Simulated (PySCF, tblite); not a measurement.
# C3H10Si: bond homolysis, part 2 of 3

tblite 0.8.0 and PySCF 2.14.0. Atoms count from 0. The steps go on from the part before.

## 12. Geometry optimisation with GFN2-xTB

This step treats C₃H₉Si radical, labelled `[CH2][SiH](C)C` (the label fixes atoms and charge, not where charge and spin sit).

The job: settings as JSON, then the geometry in Å.

```
{"job": {"kind": "relax", "xc": "GFN2-xTB", "basis": "xTB"}, "charge": 0, "multiplicity": 2}
C      0.160900     1.706900    -0.491500
Si    -0.099300     0.117400     0.447100
C     -1.541400    -0.855400    -0.210600
C      1.470100    -0.923900     0.349800
H      0.342700     1.504600    -1.538700
H      0.979000     2.294200    -0.097300
H     -0.356000     0.446300     1.898500
H     -1.708100    -1.772800     0.352200
H     -1.386500    -1.119600    -1.272000
H     -2.493900    -0.257300    -0.147900
H      1.687100    -1.215400    -0.680800
H      2.333800    -0.399000     0.767900
H      1.355800    -1.867800     0.964600
```

Standard output:

```text
step      E/eV     max force
  0    -343.45330    1.633
  1    -343.58796    1.153
  2    -343.64094    0.870
  3    -343.68078    0.614
  4    -343.73272    0.625
  5    -343.75402    0.407
  6    -343.76312    0.290
  7    -343.76800    0.252
  8    -343.77172    0.206
  9    -343.77490    0.195
 10    -343.77836    0.155
 11    -343.78163    0.187
 12    -343.78442    0.163
 13    -343.78668    0.131
 14    -343.78869    0.102
 15    -343.79100    0.173
 16    -343.79406    0.190
 17    -343.79770    0.218
 18    -343.80139    0.205
 19    -343.80466    0.160
 20    -343.80730    0.176
 21    -343.80924    0.137
 22    -343.81058    0.074
 23    -343.81154    0.079
 24    -343.81234    0.105
 25    -343.81306    0.105
 26    -343.81361    0.078
 27    -343.81398    0.053
 28    -343.81429    0.057
 29    -343.81461    0.056
 30    -343.81491    0.063
 31    -343.81528    0.064
 32    -343.81559    0.056
 33    -343.81582    0.046
 34    -343.81599    0.038
 35    -343.81609    0.028
 36    -343.81615    0.023
 37    -343.81620    0.024
 38    -343.81626    0.025
 39    -343.81634    0.039
 40    -343.81643    0.041
 41    -343.81652    0.030
 42    -343.81659    0.024
 43    -343.81667    0.023
 44    -343.81674    0.025
 45    -343.81679    0.018
 46    -343.81681    0.013
 47    -343.81684    0.012
 48    -343.81687    0.023
 49    -343.81691    0.024
 50    -343.81693    0.012
 51    -343.81694    0.007
 52    -343.79196    0.914
 53    -343.81183    0.401
 54    -343.81732    0.273
 55    -343.81892    0.160
 56    -343.81972    0.114
 57    -343.82004    0.075
 58    -343.82017    0.025
 59    -343.82020    0.015
 60    -343.82022    0.016
 61    -343.82023    0.014
 62    -343.82024    0.009
```

The steps of the relaxation: (not every step is listed) (the energy doesn't fall at every step)

```tsv
step	energy from step 0 (eV)	largest force (eV/Å)
0	0.0000	1.6333
1	-0.1347	1.1533
2	-0.1876	0.8699
3	-0.2275	0.6139
4	-0.2794	0.6250
5	-0.3007	0.4066
6	-0.3098	0.2896
7	-0.3147	0.2518
8	-0.3184	0.2062
12	-0.3311	0.1627
16	-0.3408	0.1901
20	-0.3540	0.1763
24	-0.3590	0.1052
28	-0.3610	0.0568
32	-0.3623	0.0559
36	-0.3628	0.0234
40	-0.3631	0.0410
44	-0.3634	0.0250
48	-0.3636	0.0227
52	-0.3387	0.9141
56	-0.3664	0.1145
57	-0.3667	0.0753
58	-0.3669	0.0249
59	-0.3669	0.0148
60	-0.3669	0.0158
61	-0.3669	0.0136
62	-0.3669	0.0088
```

Distances of close pairs at the start and the end, largest changes first:

```tsv
bond	before (Å)	after (Å)	change (Å)
C3–H12	1.132	1.086	-0.046
Si1–C2	1.860	1.902	+0.042
C2–H9	1.126	1.086	-0.041
Si1–H6	1.510	1.477	-0.034
Si1–C3	1.886	1.914	+0.028
C2–H8	1.105	1.086	-0.018
C0–Si1	1.864	1.847	-0.017
C3–H11	1.094	1.085	-0.009
```

The next job starts from the end point, and lists it.

## 13. Infrared spectrum with GFN2-xTB

The job: settings as JSON, then the geometry in Å.

```
{"job": {"kind": "ir", "xc": "GFN2-xTB", "basis": "xTB"}, "charge": 0, "multiplicity": 2}
C      0.291863     1.632301    -0.540225
Si    -0.019748     0.116558     0.468469
C     -1.511669    -0.822634    -0.244885
C      1.503187    -1.041711     0.430443
H     -0.177977     1.811338    -1.491419
H      0.965146     2.409024    -0.222871
H     -0.270023     0.476726     1.878388
H     -1.701107    -1.741096     0.302737
H     -1.350011    -1.089300    -1.285498
H     -2.413630    -0.220467    -0.196948
H      1.725464    -1.370122    -0.580523
H      2.383002    -0.536977     0.816305
H      1.332531    -1.925141     1.038242
```

Standard output:

```text
mode    cm-1     km/mol
  1      18.0      1.44
  2     112.0      0.01
  3     127.5      0.05
  4     177.2      1.85
  5     182.5      1.30
  6     219.3      7.44
  7     512.7     55.44
  8     603.3     59.71
  9     627.3     68.19
 10     667.3     18.40
 11     709.9     27.82
 12     754.4     29.74
 13     795.7     17.90
 14     799.6      1.09
 15     833.0    138.83
 16     843.5    146.42
 17     880.0    179.95
 18    1355.3      6.20
 19    1377.4      7.14
 20    1393.3      0.58
 21    1486.6      0.20
 22    1491.5      0.20
 23    1495.1      0.04
 24    1499.8      0.06
 25    2132.9    320.85
 26    3035.7     16.74
 27    3038.6      5.42
 28    3041.1     49.02
 29    3043.0     41.51
 30    3047.0     22.51
 31    3050.3     35.63
 32    3094.3     10.15
 33    3134.9     34.46
ZPE 272.629  H(298)-E 296.356  G(298)-E 188.665 kJ/mol  S 361.20 J/(mol K)
```

The strongest bands and the atoms that carry them (share of the mass-weighted mode):

```tsv
cm⁻¹	km/mol	atoms
513	55.4	H5 38 %, H4 35 %, C0 24 %
603	59.7	H6 77 %
627	68.2	H6 82 %
833	138.8	H9 40 %, H8 16 %, C2 15 %, Si1 12 %
844	146.4	H10 25 %, H11 19 %, H8 12 %, Si1 12 %
880	179.9	Si1 32 %, C0 18 %, H7 11 %
2133	320.9	H6 97 %
3041	49.0	H10 66 %, H12 16 %
```

## 14. Geometry optimisation at PBE0-D3(BJ)/def2-SVP

This step treats C3H9Si radical, labelled `[CH2][SiH](C)C` (the label fixes atoms and charge, not where charge and spin sit).

Settings changed since step 13:

```diff
@@ -1,2 +1,2 @@
-{"job": {"kind": "ir", "xc": "GFN2-xTB", "basis": "xTB"}, "charge": 0, "multiplicity": 2}
+{"job": {"xc": "PBE0", "basis": "def2-SVP", "d3": "d3bj", "grid": 1, "kind": "geom"}, "charge": 0, "multiplicity": 2}
 C      0.291863     1.632301    -0.540225
```

Standard output:

```text
step   0  E = -408.74356528  max force = 0.017425
step   1  E = -408.74574517  max force = 0.003557
step   2  E = -408.74584560  max force = 0.001133
step   3  E = -408.74586026  max force = 0.000231
optimisation converged
```

It took 36 s on 1 thread of Arm Neoverse N1, shared host.

The steps of the relaxation:

```tsv
step	energy from step 0 (eV)	largest force component (eV/Å)
0	0.0000	0.8960
1	-0.0593	0.1829
2	-0.0621	0.0583
3	-0.0624	0.0119
```

Distances of close pairs at the start and the end, largest changes first:

```tsv
bond	before (Å)	after (Å)	change (Å)
Si1–C3	1.914	1.886	-0.028
Si1–H6	1.477	1.502	+0.026
Si1–C2	1.902	1.880	-0.021
C0–H5	1.076	1.096	+0.020
C0–H4	1.076	1.096	+0.020
C3–H12	1.086	1.102	+0.016
C3–H11	1.085	1.101	+0.016
C2–H8	1.086	1.102	+0.015
```

The end geometry stands in the next job.

```tsv
at the end point	value
point group (found at 0.08 Å tolerance)	C1
rotational constants (GHz, main isotopes)	5.595, 5.349, 3.217
dipole moment (D)	0.62
⟨S²⟩	0.754
```

## 15. Harmonic vibrations (C3H9Si radical, [CH2][SiH](C)C): PBE0-D3(BJ)/def2-SVP

The job: settings as JSON, then the geometry in Å.

```
{"job": {"xc": "PBE0", "basis": "def2-SVP", "d3": "d3bj", "grid": 2, "kind": "hessian"}, "charge": 0, "multiplicity": 2}
C      0.278021     1.635063    -0.512203
Si    -0.022387     0.077216     0.452153
C     -1.502912    -0.836841    -0.261009
C      1.507405    -1.025543     0.427228
H     -0.210921     1.845778    -1.470390
H      0.974196     2.414464    -0.181125
H     -0.301117     0.441516     1.882486
H     -1.700018    -1.765875     0.296197
H     -1.324874    -1.105833    -1.314426
H     -2.411047    -0.216111    -0.217264
H      1.740732    -1.348536    -0.599340
H      2.386047    -0.494801     0.824850
H      1.346205    -1.924981     1.042523
```

Standard output:

```text
coarse grid: 10464 points
cycle   1  E = -408.6470532394  dE = -1.062e-01  |g| = 2.816e-01  |ddm| = 2.322e+00
cycle   2  E = -408.6438958307  dE =  3.157e-03  |g| = 2.966e-01  |ddm| = 5.691e-01
cycle   3  E = -408.6920275869  dE = -4.813e-02  |g| = 1.858e-02  |ddm| = 2.919e-01
cycle   4  E = -408.6922343847  dE = -2.068e-04  |g| = 1.204e-02  |ddm| = 3.981e-02
cycle   5  E = -408.6923261413  dE = -9.176e-05  |g| = 2.527e-03  |ddm| = 1.394e-02
cycle   6  E = -408.6923321624  dE = -6.021e-06  |g| = 1.028e-03  |ddm| = 5.368e-03
final grid: 93904 points
cycle   7  E = -408.7458585542  dE = -1.499e-05  |g| = 4.741e-03  |ddm| = 1.334e-02
cycle   8  E = -408.7458563543  dE =  2.200e-06  |g| = 5.191e-03  |ddm| = 9.368e-03
cycle   9  E = -408.7458709693  dE = -1.462e-05  |g| = 1.866e-04  |ddm| = 4.910e-03
cycle  10  E = -408.7458709900  dE = -2.073e-08  |g| = 1.014e-04  |ddm| = 2.751e-04
cycle  11  E = -408.7458709990  dE = -8.936e-09  |g| = 1.833e-05  |ddm| = 1.663e-04
cycle  12  E = -408.7458709995  dE = -4.791e-10  |g| = 6.632e-06  |ddm| = 4.867e-05
cycle  13  E = -408.7458709995  dE = -3.320e-11  |g| = 1.870e-06  |ddm| = 1.256e-05
converged SCF energy = -408.7458709995

mode    cm-1
  1     -44.5
  2     157.5
  3     171.8
  4     202.8
  5     208.7
  6     242.7
  7     543.4
  8     599.7
  9     632.2
 10     635.2
 11     703.4
 12     737.3
 13     752.4
 14     822.4
 15     853.9
 16     899.1
 17     903.7
 18    1254.3
 19    1263.0
 20    1369.5
 21    1425.0
 22    1426.3
 23    1433.7
 24    1438.2
 25    2185.0
 26    3054.7
 27    3055.9
 28    3145.6
 29    3158.8
 30    3160.1
 31    3164.6
 32    3164.9
 33    3250.4
ZPE 275.504  H(298)-E 298.365  G(298)-E 193.786 kJ/mol  S 350.76 J/(mol K)
```

Run time: 9.1 min. Hardware: 1 thread of Arm Neoverse N1, shared host; peak memory 1.8 GiB.

Zero-point energy 275.50 kJ/mol (xTB gave 272.63). The log holds an imaginary mode, so this geometry is no minimum and the value is not that of one.

## 16. Relaxing the molecule at PBE0-D3(BJ)/def2-SVP

This step treats C₃H₉Si radical, labelled `[CH2][SiH](C)C` (the label fixes atoms and charge, not where charge and spin sit).

The job: settings as JSON, then the geometry in Å.

```
{"job": {"xc": "PBE0", "basis": "def2-SVP", "d3": "d3bj", "grid": 1, "kind": "geom"}, "charge": 0, "multiplicity": 2}
C      0.279066     1.633487    -0.512326
Si    -0.023285     0.075475     0.450823
C     -1.503537    -0.836819    -0.264346
C      1.509884    -1.021478     0.432187
H     -0.322081     1.915253    -1.397474
H      1.074577     2.351079    -0.244146
H     -0.307941     0.435626     1.882065
H     -1.705979    -1.762852     0.295893
H     -1.323364    -1.110066    -1.316234
H     -2.409839    -0.212910    -0.225213
H      1.746232    -1.347741    -0.592632
H      2.385837    -0.485509     0.829048
H      1.352168    -1.918847     1.051286
```

Standard output:

```text
step   0  E = -408.74577707  max force = 0.005467
step   1  E = -408.74234317  max force = 0.042290
step   2  E = -408.74509478  max force = 0.017458
step   3  E = -408.74583404  max force = 0.003096
step   4  E = -408.74586842  max force = 0.000677
step   5  E = -408.74587188  max force = 0.000206
optimisation converged
```

Run time: 53 s. Hardware: 1 thread of Arm Neoverse N1, shared host.

Step by step: (the energy doesn't fall at every step)

```tsv
step	energy from step 0 (eV)	largest force component (eV/Å)
0	0.0000	0.2811
1	0.0934	2.1746
2	0.0186	0.8977
3	-0.0016	0.1592
4	-0.0025	0.0348
5	-0.0026	0.0106
```

Close pairs (by a distance rule), those that changed most:

```tsv
bond	before (Å)	after (Å)	change (Å)
C0–H4	1.106	1.096	-0.011
C0–H5	1.104	1.096	-0.008
Si1–H6	1.503	1.502	-0.001
Si1–C3	1.885	1.886	+0.000
Si1–C2	1.880	1.880	+0.000
C3–H10	1.101	1.101	+0.000
C2–H7	1.101	1.101	+0.000
C3–H12	1.102	1.102	+0.000
```

The final coordinates are the input of the step that follows.

```tsv
at the end point	value
point group (found at 0.08 Å tolerance)	C1
rotational constants (GHz, main isotopes)	5.599, 5.348, 3.216
dipole moment (D)	0.62
⟨S²⟩	0.754
```

## 17. Harmonic vibrations (C₃H₉Si radical, [CH2][SiH](C)C): PBE0-D3(BJ)/def2-SVP

The job: settings as JSON, then the geometry in Å.

```
{"job": {"xc": "PBE0", "basis": "def2-SVP", "d3": "d3bj", "grid": 2, "kind": "hessian"}, "charge": 0, "multiplicity": 2}
C      0.267984     1.635663    -0.516430
Si    -0.041591     0.079775     0.447809
C     -1.481749    -0.863413    -0.308557
C      1.505783    -0.997294     0.485438
H     -0.214940     1.847913    -1.477017
H      0.962791     2.414729    -0.181610
H     -0.379232     0.449196     1.864505
H     -1.685226    -1.789189     0.252014
H     -1.262707    -1.140770    -1.352045
H     -2.399814    -0.255698    -0.303353
H      1.777878    -1.323673    -0.530649
H      2.361815    -0.447625     0.906396
H      1.340814    -1.894880     1.102495
```

Standard output:

```text
coarse grid: 10464 points
cycle   1  E = -408.6469309538  dE = -1.061e-01  |g| = 2.817e-01  |ddm| = 2.322e+00
cycle   2  E = -408.6437316173  dE =  3.199e-03  |g| = 2.968e-01  |ddm| = 5.693e-01
cycle   3  E = -408.6919558436  dE = -4.822e-02  |g| = 1.846e-02  |ddm| = 2.922e-01
cycle   4  E = -408.6921611886  dE = -2.053e-04  |g| = 1.198e-02  |ddm| = 3.970e-02
cycle   5  E = -408.6922520327  dE = -9.084e-05  |g| = 2.522e-03  |ddm| = 1.387e-02
cycle   6  E = -408.6922580301  dE = -5.997e-06  |g| = 1.026e-03  |ddm| = 5.363e-03
final grid: 93904 points
cycle   7  E = -408.7458672433  dE = -1.465e-05  |g| = 4.768e-03  |ddm| = 1.320e-02
cycle   8  E = -408.7458649989  dE =  2.244e-06  |g| = 5.224e-03  |ddm| = 9.442e-03
cycle   9  E = -408.7458798075  dE = -1.481e-05  |g| = 1.853e-04  |ddm| = 4.943e-03
cycle  10  E = -408.7458798280  dE = -2.045e-08  |g| = 1.006e-04  |ddm| = 2.735e-04
cycle  11  E = -408.7458798368  dE = -8.806e-09  |g| = 1.780e-05  |ddm| = 1.646e-04
cycle  12  E = -408.7458798372  dE = -4.528e-10  |g| = 6.375e-06  |ddm| = 4.809e-05
cycle  13  E = -408.7458798373  dE = -4.297e-11  |g| = 1.793e-06  |ddm| = 1.208e-05
converged SCF energy = -408.7458798373

mode    cm-1
  1     -64.2
  2     160.1
  3     174.2
  4     202.9
  5     208.4
  6     243.1
  7     543.1
  8     599.9
  9     633.6
 10     635.4
 11     704.0
 12     737.0
 13     752.0
 14     822.1
 15     854.3
 16     899.3
 17     903.9
 18    1254.8
 19    1263.2
 20    1369.7
 21    1425.1
 22    1426.5
 23    1433.8
 24    1438.4
 25    2182.6
 26    3053.7
 27    3055.2
 28    3146.9
 29    3158.3
 30    3159.4
 31    3163.2
 32    3163.7
 33    3251.3
ZPE 275.639  H(298)-E 298.368  G(298)-E 194.193 kJ/mol  S 349.40 J/(mol K)
```

It took 9.1 min on 1 thread of Arm Neoverse N1, shared host; peak memory 1.7 GiB.

Zero-point energy 275.64 kJ/mol (xTB gave 272.63). The log holds an imaginary mode, so this geometry is no minimum and the value is not that of one.

## 18. Single point (C3H9Si radical, [CH2][SiH](C)C): M06-2X/def2-TZVP

Geometry: PBE0-D3(BJ)/def2-SVP.

Settings changed since step 17:

```diff
@@ -1,2 +1,2 @@
-{"job": {"xc": "PBE0", "basis": "def2-SVP", "d3": "d3bj", "grid": 2, "kind": "hessian"}, "charge": 0, "multiplicity": 2}
+{"job": {"kind": "sp", "xc": "M06-2X", "basis": "def2-TZVP", "grid": 3}, "charge": 0, "multiplicity": 2}
 C      0.267984     1.635663    -0.516430
```

Standard output:

```text
coarse grid: 44200 points
cycle   1  E = -409.1198465959  dE =  2.995e-02  |g| = 2.381e-01  |ddm| = 1.664e+00
cycle   2  E = -409.1351509323  dE = -1.530e-02  |g| = 1.819e-01  |ddm| = 3.116e-01
cycle   3  E = -409.1517746503  dE = -1.662e-02  |g| = 2.655e-02  |ddm| = 1.348e-01
cycle   4  E = -409.1523193948  dE = -5.447e-04  |g| = 8.878e-03  |ddm| = 3.628e-02
cycle   5  E = -409.1523765585  dE = -5.716e-05  |g| = 3.484e-03  |ddm| = 8.934e-03
cycle   6  E = -409.1523899639  dE = -1.341e-05  |g| = 1.243e-03  |ddm| = 5.955e-03
cycle   7  E = -409.1523915346  dE = -1.571e-06  |g| = 3.054e-04  |ddm| = 1.914e-03
final grid: 149808 points
cycle   8  E = -409.1530148250  dE = -1.108e-05  |g| = 1.449e-03  |ddm| = 9.320e-03
cycle   9  E = -409.1530152746  dE = -4.496e-07  |g| = 1.140e-03  |ddm| = 1.857e-03
cycle  10  E = -409.1530158958  dE = -6.212e-07  |g| = 1.862e-04  |ddm| = 8.080e-04
cycle  11  E = -409.1530159245  dE = -2.870e-08  |g| = 6.969e-05  |ddm| = 2.212e-04
cycle  12  E = -409.1530159299  dE = -5.320e-09  |g| = 2.001e-05  |ddm| = 1.074e-04
converged SCF energy = -409.1530159299
```

Wall time 53 s (1 thread of Arm Neoverse N1, shared host); peak memory 0.85 GiB.

## 19. Relaxing the molecule with GFN2-xTB

This step treats C₂H₇Si radical, labelled `C[SiH]C` (the label fixes atoms and charge, not where charge and spin sit).

The job: settings as JSON, then the geometry in Å.

```
{"job": {"kind": "relax", "xc": "GFN2-xTB", "basis": "xTB"}, "charge": 0, "multiplicity": 2}
Si    -0.072400     0.102600     0.464800
C     -1.569500    -0.839100    -0.236800
C      1.490000    -0.946100     0.373600
H     -0.358900     0.455100     1.888900
H     -1.722800    -1.785600     0.358500
H     -1.406500    -1.114400    -1.279500
H     -2.484200    -0.248800    -0.164200
H      1.705500    -1.202400    -0.668900
H      2.351200    -0.399100     0.766800
H      1.357600    -1.872800     0.953300
```

Standard output:

```text
step      E/eV     max force
  0    -258.49837    1.092
  1    -258.53015    0.423
  2    -258.54008    0.258
  3    -258.54295    0.153
  4    -258.54488    0.137
  5    -258.54555    0.110
  6    -258.54667    0.097
  7    -258.54721    0.068
  8    -258.54758    0.050
  9    -258.54787    0.065
 10    -258.54826    0.077
 11    -258.54866    0.070
 12    -258.54900    0.048
 13    -258.54920    0.039
 14    -258.54933    0.034
 15    -258.54943    0.036
 16    -258.54952    0.027
 17    -258.54957    0.014
 18    -258.54958    0.010
```

Step by step:

```tsv
step	energy from step 0 (eV)	largest force (eV/Å)
0	0.0000	1.0921
1	-0.0318	0.4232
2	-0.0417	0.2582
3	-0.0446	0.1528
4	-0.0465	0.1372
5	-0.0472	0.1100
6	-0.0483	0.0966
7	-0.0488	0.0682
8	-0.0492	0.0505
9	-0.0495	0.0655
10	-0.0499	0.0769
11	-0.0503	0.0704
12	-0.0506	0.0482
13	-0.0508	0.0388
14	-0.0510	0.0337
15	-0.0511	0.0365
16	-0.0511	0.0269
17	-0.0512	0.0145
18	-0.0512	0.0098
```

Close pairs (by a distance rule), those that changed most:

```tsv
bond	before (Å)	after (Å)	change (Å)
C1–H4	1.129	1.089	-0.039
Si0–H3	1.495	1.467	-0.028
Si0–C2	1.884	1.900	+0.016
C2–H9	1.101	1.089	-0.012
C2–H7	1.095	1.086	-0.009
C2–H8	1.093	1.086	-0.008
C1–H6	1.091	1.086	-0.005
C1–H5	1.091	1.087	-0.004
```

The end geometry stands in the next job.

## 20. Infrared spectrum with GFN2-xTB

The job: settings as JSON, then the geometry in Å.

```
{"job": {"kind": "ir", "xc": "GFN2-xTB", "basis": "xTB"}, "charge": 0, "multiplicity": 2}
Si    -0.094817     0.085634     0.506198
C     -1.576296    -0.851622    -0.225926
C      1.494154    -0.946908     0.370881
H     -0.350136     0.507319     1.887839
H     -1.752392    -1.778899     0.318100
H     -1.410226    -1.109239    -1.268319
H     -2.486108    -0.261473    -0.171992
H      1.715758    -1.209831    -0.659693
H      2.351237    -0.410615     0.766409
H      1.398966    -1.875083     0.933056
```

Standard output:

```text
mode    cm-1     km/mol
  1     108.2      0.00
  2     124.2      0.06
  3     179.7      2.48
  4     462.2     25.46
  5     594.5     62.96
  6     693.4     19.63
  7     764.2     26.32
  8     796.8      2.75
  9     836.2    157.24
 10     844.2     95.49
 11     854.1    101.30
 12    1366.2      3.77
 13    1371.2      0.40
 14    1486.0      0.13
 15    1489.7      0.10
 16    1490.7      0.87
 17    1496.0      0.40
 18    2213.3    377.89
 19    2985.2      1.28
 20    2989.3     64.39
 21    3033.3      5.24
 22    3037.5     46.06
 23    3044.2     24.44
 24    3046.3     29.21
ZPE 211.181  H(298)-E 228.814  G(298)-E 136.014 kJ/mol  S 311.25 J/(mol K)
```

The strongest bands and the atoms that carry them (share of the mass-weighted mode):

```tsv
cm⁻¹	km/mol	atoms
594	63.0	H3 84 %
836	157.2	H8 18 %, Si0 17 %, H6 16 %
844	95.5	H6 18 %, H5 17 %, H8 16 %, H7 15 %
854	101.3	H4 22 %, H9 22 %, H5 10 %
2213	377.9	H3 97 %
2989	64.4	H9 59 %, H4 35 %
3038	46.1	H7 58 %, H5 35 %
3046	29.2	H8 77 %, H6 14 %
```

## 21. Geometry optimisation at PBE0-D3(BJ)/def2-SVP

This step treats C2H7Si radical, labelled `C[SiH]C` (the label fixes atoms and charge, not where charge and spin sit).

Settings changed since step 20:

```diff
@@ -1,2 +1,2 @@
-{"job": {"kind": "ir", "xc": "GFN2-xTB", "basis": "xTB"}, "charge": 0, "multiplicity": 2}
+{"job": {"xc": "PBE0", "basis": "def2-SVP", "d3": "d3bj", "grid": 1, "kind": "geom"}, "charge": 0, "multiplicity": 2}
 Si    -0.094817     0.085634     0.506198
```

Standard output:

```text
step   0  E = -369.51092774  max force = 0.017135
step   1  E = -369.51232914  max force = 0.003313
step   2  E = -369.51239172  max force = 0.000894
step   3  E = -369.51240061  max force = 0.000065
optimisation converged
```

It took 17 s on 1 thread of Arm Neoverse N1, shared host.

Along the way:

```tsv
step	energy from step 0 (eV)	largest force component (eV/Å)
0	0.0000	0.8811
1	-0.0381	0.1704
2	-0.0398	0.0460
3	-0.0401	0.0033
```

Close pairs (by a distance rule), those that changed most:

```tsv
bond	before (Å)	after (Å)	change (Å)
Si0–H3	1.467	1.502	+0.035
C2–H8	1.086	1.100	+0.015
C1–H6	1.086	1.100	+0.015
C2–H7	1.086	1.101	+0.014
C1–H5	1.087	1.101	+0.014
C2–H9	1.089	1.104	+0.014
C1–H4	1.089	1.104	+0.014
Si0–C1	1.900	1.886	-0.014
```

The final coordinates are the input of the step that follows.

```tsv
at the end point	value
point group (found at 0.08 Å tolerance)	Cs
rotational constants (GHz, main isotopes)	18.811, 5.918, 4.885
dipole moment (D)	0.85
⟨S²⟩	0.752
```

(Part 2 of 3 ends here.)
